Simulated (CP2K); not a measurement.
# GaAlSiH6O (SMILES [AlH2][O][GaH][SiH3]) at GFN0-xTB, part 2 of 2

CP2K 2026.2. The steps go on from the part before.

## Step 3: The distorted shape, same level

molecule.xyz reads:

```xyz
10

Al    -0.799512     1.809503    -1.886050
O      0.143254     0.687338    -1.041405
Ga     1.149944    -0.475613    -0.184054
Si     0.072793    -1.388839     1.763180
H     -1.139182     1.643122    -3.385672
H     -1.338885     2.991648    -1.091410
H      2.611917    -0.584285    -0.897592
H     -0.890504    -2.477381     1.397974
H      0.986196    -1.973232     2.762713
H     -0.757826    -0.342869     2.431291
```

gas.inp reads:

```
&GLOBAL
    PROJECT_NAME gas
    RUN_TYPE ENERGY_FORCE
    PRINT_LEVEL MEDIUM
&END GLOBAL

&FORCE_EVAL
    METHOD QS
    &DFT
        &QS
            METHOD XTB
            EPS_DEFAULT 1.0E-10
            &XTB
                GFN_TYPE 0
                CHECK_ATOMIC_CHARGES F
            &END XTB
        &END QS
        &POISSON
            PERIODIC NONE
            POISSON_SOLVER ANALYTIC
        &END POISSON
        &SCF
            SCF_GUESS ATOMIC
            EPS_SCF 1.0E-06
            MAX_SCF 150
            ADDED_MOS 4
            &DIAGONALIZATION
                ALGORITHM STANDARD
            &END DIAGONALIZATION
            &MIXING
                METHOD DIRECT_P_MIXING
                ALPHA 0.4
            &END MIXING
            &SMEAR ON
                METHOD FERMI_DIRAC
                ELECTRONIC_TEMPERATURE [K] 300
            &END SMEAR
        &END SCF
        &PRINT
            &MOMENTS
                PERIODIC F
                REFERENCE COM
                MAX_MOMENT 1
            &END MOMENTS
            &MO ON
                ENERGIES T
                OCCUPATION_NUMBERS T
                NDIGITS 6
                &EACH
                    QS_SCF 0
                &END EACH
                ADD_LAST NUMERIC
            &END MO
            &HIRSHFELD OFF
            &END HIRSHFELD
        &END PRINT
    &END DFT
    &SUBSYS
        &CELL
            ABC 16 17.5 18.1
            PERIODIC NONE
        &END CELL
        &TOPOLOGY
            COORD_FILE_NAME molecule.xyz
            COORD_FILE_FORMAT XYZ
            &CENTER_COORDINATES
            &END CENTER_COORDINATES
        &END TOPOLOGY
    &END SUBSYS
    &PRINT
        &FORCES ON
        &END FORCES
    &END PRINT
&END FORCE_EVAL
```

Run with:

```console
$ OMP_NUM_THREADS=1 cp2k.psmp -i gas.inp -o gas.out
```

Output:

```text
CP2K| version string:                                       CP2K version 2026.2
 CP2K| Input file name                                                   gas.inp

 GLOBAL| Basis set file name                                           BASIS_SET
 GLOBAL| Potential file name                                           POTENTIAL
 GLOBAL| Coordinate file name                                       molecule.xyz
 GLOBAL| Method name                                                        CP2K
 GLOBAL| Project name                                                        gas
 GLOBAL| Run type                                                   ENERGY_FORCE
 GLOBAL| FFT library                                                       FFTW3
 GLOBAL| Diagonalization library                                       ScaLAPACK
 GLOBAL| Global print level                                               MEDIUM
 GLOBAL| Total number of message passing processes                             1
 GLOBAL| Number of threads for this process                                    1
 GLOBAL| CPU model name                                                  UNKNOWN

 CELL| Volume [angstrom^3]:                                          5068.000000
 CELL| Vector a [angstrom]:      16.000     0.000     0.000   |a| =    16.000000
 CELL| Vector b [angstrom]:       0.000    17.500     0.000   |b| =    17.500000
 CELL| Vector c [angstrom]:       0.000     0.000    18.100   |c| =    18.100000
 CELL| Angle (b,c), alpha [degree]:                                    90.000000
 CELL| Angle (a,c), beta  [degree]:                                    90.000000
 CELL| Angle (a,b), gamma [degree]:                                    90.000000
 CELL| Numerically orthorhombic:                                             YES
 CELL| Periodicity                                                          NONE

 GENERATE|  Preliminary Number of Bonds generated:                             0
 GENERATE|  Achieved consistency in connectivity generation.

 xTB| Parameter file                                             xTB0_parameters
 xTB| Basis expansion STO-NG                                                   6
 xTB| Basis expansion STO-NG for Hydrogen                                      4
 xTB| Repulsive pair potential accuracy                               0.1000E-09
 xTB| Repulsive enhancement factor                                     -0.090000
 xTB| Halogen interaction potential                                            T
 xTB| Halogen interaction potential cutoff radius                         20.000
 xTB| Nonbonded interactions                                                   F
 xTB| vdW potential type:                                                  DFTD4
 xTB| D4 Dispersion: Parameter                                         dftd3.dat
 xTB| Huckel constants ks kp kd                        2.000     2.487     2.270
 xTB| Huckel constants ksp k2sh                                  2.243     1.124
 xTB| Mataga-Nishimoto exponent                                            2.000
 xTB| Repulsion potential exponent                                         1.500
 xTB| Coordination number scaling kcn(s) kcn(p) kc     0.006    -0.003    -0.005
 xTB| Electronegativity scaling                                            0.000
 xTB| Halogen potential scaling kxr kx2                          1.300     0.440
 xTB| SCC mixer:                                                       NONE
 xTB| tblite accuracy:                                                 1.000E+00
 xTB| tblite SCC mixer damping:                                            0.400
 xTB| tblite SCC mixer iterations:                                           250
 xTB| tblite SCC mixer memory:                                               250
 xTB| tblite SCC mixer solver:                                         GVD
 xTB| tblite SCC mixer omega0:                                         1.000E-02
 xTB| tblite SCC mixer min weight:                                     1.000E+00
 xTB| tblite SCC mixer max weight:                                     1.000E+05
 xTB| tblite SCC mixer weight factor:                                  1.000E-02

 vdW POTENTIAL|                                                   Pair Potential
 vdW POTENTIAL|          DFT-D4(Version 4.0)
 vdW POTENTIAL|          see
 vdW POTENTIAL|          E. Caldeweyher et al, PCCP 22: 8499 (2020)
 vdW POTENTIAL|          E. Caldeweyher et al, JCP 150: 154122 (2019)
 vdW POTENTIAL|          E. Caldeweyher et al, JCP 147: 034112 (2017)

 ATOMIC KIND INFORMATION

  1. Atomic kind: Al                                    Number of atoms:       1

     Orbital Basis Set                                          Aluminium_STO-6G

       Number of orbital shell sets:                                           3
       Number of orbital shells:                                               3
       Number of primitive Cartesian functions:                               18
       Number of Cartesian basis functions:                                   10
       Number of spherical basis functions:                                    9
       Norm type:                                                              2

     AE Potential information for                                      Aluminium
       Gaussian exponent of the core charge distribution:               1.436369
       Electronic configuration (s p d ...):                       2   1   0   0

  2. Atomic kind: O                                     Number of atoms:       1

     Orbital Basis Set                                             Oxygen_STO-6G

       Number of orbital shell sets:                                           2
       Number of orbital shells:                                               2
       Number of primitive Cartesian functions:                               12
       Number of Cartesian basis functions:                                    4
       Number of spherical basis functions:                                    4
       Norm type:                                                              2

     AE Potential information for                                         Oxygen
       Gaussian exponent of the core charge distribution:               3.753049
       Electronic configuration (s p d ...):                       2   4   0   0

  3. Atomic kind: Ga                                    Number of atoms:       1

     Orbital Basis Set                                            Gallium_STO-6G

       Number of orbital shell sets:                                           3
       Number of orbital shells:                                               3
       Number of primitive Cartesian functions:                               18
       Number of Cartesian basis functions:                                   10
       Number of spherical basis functions:                                    9
       Norm type:                                                              2

     AE Potential information for                                        Gallium
       Gaussian exponent of the core charge distribution:               1.259763
       Electronic configuration (s p d ...):                       2   1   0   0

  4. Atomic kind: Si                                    Number of atoms:       1

     Orbital Basis Set                                            Silicon_STO-6G

       Number of orbital shell sets:                                           3
       Number of orbital shells:                                               3
       Number of primitive Cartesian functions:                               18
       Number of Cartesian basis functions:                                   10
       Number of spherical basis functions:                                    9
       Norm type:                                                              2

     AE Potential information for                                        Silicon
       Gaussian exponent of the core charge distribution:               1.623245
       Electronic configuration (s p d ...):                       2   2   0   0

  5. Atomic kind: H                                     Number of atoms:       6

     Orbital Basis Set                                           Hydrogen_STO-4G

       Number of orbital shell sets:                                           2
       Number of orbital shells:                                               2
       Number of primitive Cartesian functions:                               16
       Number of Cartesian basis functions:                                    2
       Number of spherical basis functions:                                    2
       Norm type:                                                              2

     AE Potential information for                                       Hydrogen
       Gaussian exponent of the core charge distribution:              12.500000
       Electronic configuration (s p d ...):                       1   0   0   0

 MOLECULE KIND INFORMATION

 All atoms are their own molecule, skipping detailed information

 TOTAL NUMBERS AND MAXIMUM NUMBERS

  Total number of            - Atomic kinds:                                   5
                             - Atoms:                                         10
                             - Shell sets:                                    23
                             - Shells:                                        23
                             - Primitive Cartesian functions:                162
                             - Cartesian basis functions:                     46
                             - Spherical basis functions:                     43

  Maximum angular momentum of the orbital basis functions:                     2

 MODULE QUICKSTEP: ATOMIC COORDINATES IN ANGSTROM

   Atom Kind Element         X             Y             Z       Z(eff)     Mass
      1    1 Al   13      6.563972     10.302369      7.475430   3.0000  26.9815
      2    2 O     8      7.506738      9.180205      8.320075   6.0000  15.9994
      3    3 Ga   31      8.513428      8.017253      9.177426   3.0000  69.7230
[... 6 lines of this table left out ...]
     10    5 H     1      6.605658      8.149997     11.792771   1.0000   1.0079

                        added MOs                                         4    0
                        --------------------------------------------------------
                        Smear method:                                FERMI_DIRAC
                        Electronic temperature [K]:                        300.0
                        Electronic temperature [a.u.]:                  9.50E-04
                        Accuracy threshold:                             1.00E-10
                        --------------------------------------------------------
                        No outer SCF

 PW_GRID| Information for grid number                                          1
 PW_GRID| Cutoff [a.u.]                                                      1.0
 PW_GRID| spherical cutoff:                                                   NO
 PW_GRID|   Bounds   1             -7       7                Points:          15
 PW_GRID|   Bounds   2             -7       7                Points:          15
 PW_GRID|   Bounds   3             -7       7                Points:          15
 PW_GRID| Volume element (a.u.^3)   10.13         Volume (a.u.^3)     34200.5597
 PW_GRID| Grid span                                                    FULLSPACE

 POISSON| Solver                                                        ANALYTIC
 POISSON| Periodicity                                                       NONE

 EEQ| Molecular solver time[s]                                             0.000

 Extrapolation method: initial_guess

 Number of electrons:                                                         22
 Number of occupied orbitals:                                                 11
 Number of molecular orbitals:                                                15

 Number of orbital functions:                                                 43
 Number of independent orbital functions:                                     43

 MO| EIGENVALUES AND OCCUPATION NUMBERS
 MO|
 MO|  Index      Eigenvalue [a.u.]        Eigenvalue [eV]             Occupation
 MO|      1              -0.661891             -18.010963               2.000000
 MO|      2              -0.622518             -16.939583               2.000000
 MO|      3              -0.524761             -14.279475               2.000000
[... 11 lines of this table left out ...]
 MO|     15              -0.233957              -6.366286               0.000000
 MO| Sum:                                                              22.000000
 MO| E(Fermi):           -0.286540 a.u.         -7.797160 eV
 MO| Band gap:            0.124281 a.u.          3.381857 eV

 Diagonalization                       Time:      0.00            -11.0512959329
  Core Hamiltonian energy:                                    -10.99912833596024
  Repulsive potential energy:                                   0.05701777637258
  SRB Correction energy:                                        0.00000000000000
  Charge equilibration energy:                                 -0.10631423022489
  Dispersion energy:                                           -0.00287114312575
  Electronic entropic energy:                                  -0.00000000000000
  Fermi energy:                                                -0.28654036310590

  Total energy:                                               -11.05129593293829

 MULLIKEN POPULATION ANALYSIS

  # Atom   Element   Kind        Atomic population                    Net charge
       1     Al         1                 2.094463                      0.905537
       2     O          2                 6.900449                     -0.900449
       3     Ga         3                 2.084256                      0.915744
[... 6 lines of this table left out ...]
      10     H          5                 1.257307                     -0.257307
 # Total charge                          22.000000                      0.000000

 TB_DIPOLE| Dipole type                                             non-periodic
 TB_DIPOLE| Ref. Point [Bohr]      14.71814873      15.88065057      17.30922524
 TB_DIPOLE| Moment [a.u.]           0.33455560      -1.02082596       1.09300658
 TB_DIPOLE| Moment [Debye]          0.85035544      -2.59468053       2.77814536
 TB_DIPOLE| Derivative [a.u.]       0.00000000       0.00000000       0.00000000

 MO| EIGENVALUES AND OCCUPATION NUMBERS
 MO|
 MO|  Index      Eigenvalue [a.u.]        Eigenvalue [eV]             Occupation
 MO|      1              -0.661891             -18.010963               2.000000
 MO|      2              -0.622518             -16.939583               2.000000
 MO|      3              -0.524761             -14.279475               2.000000
[... 11 lines of this table left out ...]
 MO|     15              -0.233957              -6.366286               0.000000
 MO| Sum:                                                              22.000000
 MO| E(Fermi):           -0.286540 a.u.         -7.797160 eV
 MO| Band gap:            0.124281 a.u.          3.381857 eV

 EEQ| Molecular solver time[s]                                             0.000
 EEQ| Molecular solver time[s]                                             0.000

 ENERGY| Total FORCE_EVAL ( QS ) energy [hartree]            -11.051295932938292

 FORCES| Atomic forces [hartree/bohr]
 FORCES|   Atom     x               y               z               |f|
 FORCES|      1  9.22957654E-03 -1.29780398E-02  6.06028112E-03   1.70394133E-02
 FORCES|      2 -1.60757025E-02  2.19128101E-02 -2.03339883E-02   3.39421646E-02
 FORCES|      3  7.29310013E-04 -1.97018187E-02  2.67500159E-02   3.32303612E-02
[... 7 lines of this table left out ...]
 FORCES| Sum     1.42247325E-16  2.51534904E-17 -9.88792381E-17
 FORCES| Total atomic force                                       1.75054572E-16

 MEMORY| Estimated peak process memory [MiB]                                 141

 -------------------------------------------------------------------------------
 ----                             MULTIGRID INFO                            ----
 -------------------------------------------------------------------------------
 total grid count     :          6806              cutoff [a.u.]            1.00

 -------------------------------------------------------------------------------
 -                                                                             -
 -                                T I M I N G                                  -
 -                                                                             -
 -------------------------------------------------------------------------------
 SUBROUTINE                       CALLS  ASD         SELF TIME        TOTAL TIME
                                MAXIMUM       AVERAGE  MAXIMUM  AVERAGE  MAXIMUM
 CP2K                                 1  1.0    0.002    0.002    0.020    0.020
 qs_init_subsys                       1  2.0    0.002    0.002    0.009    0.009
 qs_forces                            1  2.0    0.000    0.000    0.007    0.007
 qs_energies                          1  3.0    0.000    0.000    0.005    0.005
 parser_read_line                  1443  3.0    0.000    0.000    0.004    0.004
 parser_read_line_low                 6  4.5    0.003    0.003    0.003    0.003
 build_gfn0_xtb_matrices              2  4.0    0.003    0.003    0.003    0.003
 qs_energies_init_hamiltonians        1  4.0    0.000    0.000    0.002    0.002
 cp_dbcsr_plus_fm_fm_t                3  7.0    0.000    0.000    0.002    0.002
 qs_env_setup                         1  3.0    0.000    0.000    0.002    0.002
 qs_env_rebuild_pw_env                3  3.7    0.000    0.000    0.002    0.002
 pw_env_rebuild                       1  5.0    0.000    0.000    0.001    0.001
 init_scf_run                         1  4.0    0.000    0.000    0.001    0.001
 topology_control                     1  2.0    0.000    0.000    0.001    0.001
 scf_env_initial_rho_setup            1  5.0    0.000    0.000    0.001    0.001
 -------------------------------------------------------------------------------

 -------------------------------------------------------------------------------
```

It took 0.2 s on 1 thread of Arm Neoverse V2, shared host.

## Step 4: Outcome

The summary covers parts 1 to 2.

Level: GFN0-xTB.

| quantity | value |
| --- | --- |
| first shape: total energy | -11.05311 Eh |
| first shape: dipole moment (from atomic charges alone) | 4.63 D |
| first shape: HOMO energy | -10.27 eV |
| first shape: LUMO energy | -6.87 eV |
| first shape: HOMO–LUMO gap | 3.40 eV |
| first shape: dispersion energy | -7.55 kJ/mol |
| first shape: largest force on an atom | 1.561 eV/Å |
| distorted shape: total energy | -11.05130 Eh |
| distorted shape: dipole moment (from atomic charges alone) | 3.90 D |
| distorted shape: HOMO energy | -10.28 eV |
| distorted shape: LUMO energy | -6.90 eV |
| distorted shape: HOMO–LUMO gap | 3.38 eV |
| distorted shape: dispersion energy | -7.54 kJ/mol |
| distorted shape: largest force on an atom | 1.745 eV/Å |
| energy change with the atoms displaced | 0.049 eV |

With the atoms displaced the energy rises by 0.05 eV (4.8 kJ/mol). The first shape isn't relaxed at this level, so the change isn't measured from a minimum. The largest force (first shape) is 1.56 eV/Å: the shape isn't a stationary point for this species at this level. The dipole (first shape) comes from point charges on the atoms alone, without atomic dipoles, so it is partial. The dipole (distorted shape) comes from point charges on the atoms alone, without atomic dipoles, so it is partial.
